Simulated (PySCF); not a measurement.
# SnH4 (SMILES [SnH4]) at r2SCAN/def2-SVPD (core potential)

What is the vertical ionisation energy of SnH4 at r2SCAN/def2-SVPD (core potential)? 

Program for the calculation: PySCF 2.14.0.

6 further runs of the same task are left out: 6 set aside as unsound or not needed.

**1. Starting point**

The species is SnH4 (5 atoms), meant as a singlet with charge 0. As SMILES, `[SnH4]`. Geometry: relaxed at PBE0-D4/def2-TZVP.

Bond lengths: Sn1–H2 1.704 Å, Sn1–H3 1.704 Å, Sn1–H4 1.704 Å, Sn1–H5 1.704 Å. Angles: H2–Sn1–H3 109.5°, H2–Sn1–H4 109.5°, H2–Sn1–H5 109.5°, H3–Sn1–H4 109.5°, H3–Sn1–H5 109.5°, H4–Sn1–H5 109.5°.

**2. A single-point energy at r2SCAN/def2-SVPD (core potential)**

The input, mol.xyz:

```xyz
5

Sn     0.000030     0.000010     0.000040
H      0.823920    -0.853480     1.222940
H     -1.563610     0.403420     0.543140
H     -0.116810    -0.974610    -1.392490
H      0.856470     1.424640    -0.373640
```

The input, input.py:

```python
# [SnH4]
from pyscf import gto, dft

molecule = gto.M(
    atom='mol.xyz',
    max_memory=1860,
    verbose=3,
    ecp={'Sn': 'def2-svp'},
    basis='def2-svpd',
)

calc0 = dft.RKS(molecule, xc='r2scan')
calc0.grids.level = 5
calc0.conv_tol = 1e-10
calc0.kernel()
if not calc0.converged:
    calc0 = calc0.newton().run(calc0.mo_coeff, calc0.mo_occ)

energy = calc0.e_tot
print('E = %.10f Eh' % energy)
```

Started as:

```sh
$ OMP_NUM_THREADS=1 python input.py
```

The program printed:

```text
converged SCF energy = -216.730092177193
E = -216.7300921772 Eh
```

It took 13 s on 1 thread of Arm Neoverse V2, shared host; peak memory 0.34 GiB.

**3. The doublet cation, same level**

The input, input.py:

```python
from pyscf import gto, dft

mol = gto.Mole()
mol.atom = '''
Sn     0.000057     0.000019     0.000076
H      1.556983    -1.612843     2.311022
H     -2.954795     0.762353     1.026386
H     -0.220739    -1.841746    -2.631425
H      1.618494     2.692179    -0.706077
'''
mol.max_memory = 1860
mol.charge = 1
mol.spin = 1
mol.ecp = {'Sn': 'def2-svp'}
mol.verbose = 3
mol.basis = 'def2-svpd'
mol.unit = 'bohr'
mol.build()

mf = dft.UKS(mol)
mf.xc = 'r2scan'
mf.grids.level = 5
mf.conv_tol = 1e-10
mf.kernel()
if not mf.converged:
    mf = mf.newton().run(mf.mo_coeff, mf.mo_occ)

energy = mf.e_tot
print('E = %.10f Eh' % energy)
```

Started as:

```sh
$ OMP_NUM_THREADS=1 python input.py
```

The program printed:

```text
converged SCF energy = -216.31204359975  <S^2> = 0.76268119  2S+1 = 2.0126412
E = -216.3120435997 Eh
```

Wall time 37 s (1 thread of Arm Neoverse V2, shared host); peak memory 0.39 GiB.

**4. Summary of results**

At r2SCAN/def2-SVPD (core potential):

| quantity | value |
| --- | --- |
| singlet SnH4: total energy | -216.73009 Eh |
| singlet SnH4: dipole moment | 0.00 D |
| singlet SnH4: HOMO energy | -8.25 eV |
| singlet SnH4: LUMO energy | -0.23 eV |
| singlet SnH4: HOMO–LUMO gap | 8.02 eV |
| doublet cation: total energy | -216.31204 Eh |
| doublet cation: HOMO energy (highest over α and β) | -14.79 eV |
| doublet cation: LUMO energy (lowest over α and β) | -14.52 eV |
| doublet cation: ⟨S²⟩ | 0.763 |
| vertical ionisation energy (to the doublet cation) | 11.376 eV |

What this shows: The vertical ionisation energy comes to 11.38 eV (1098 kJ/mol). The negative HOMO energy of the first species, 8.25 eV, lies 3.13 eV below that difference.
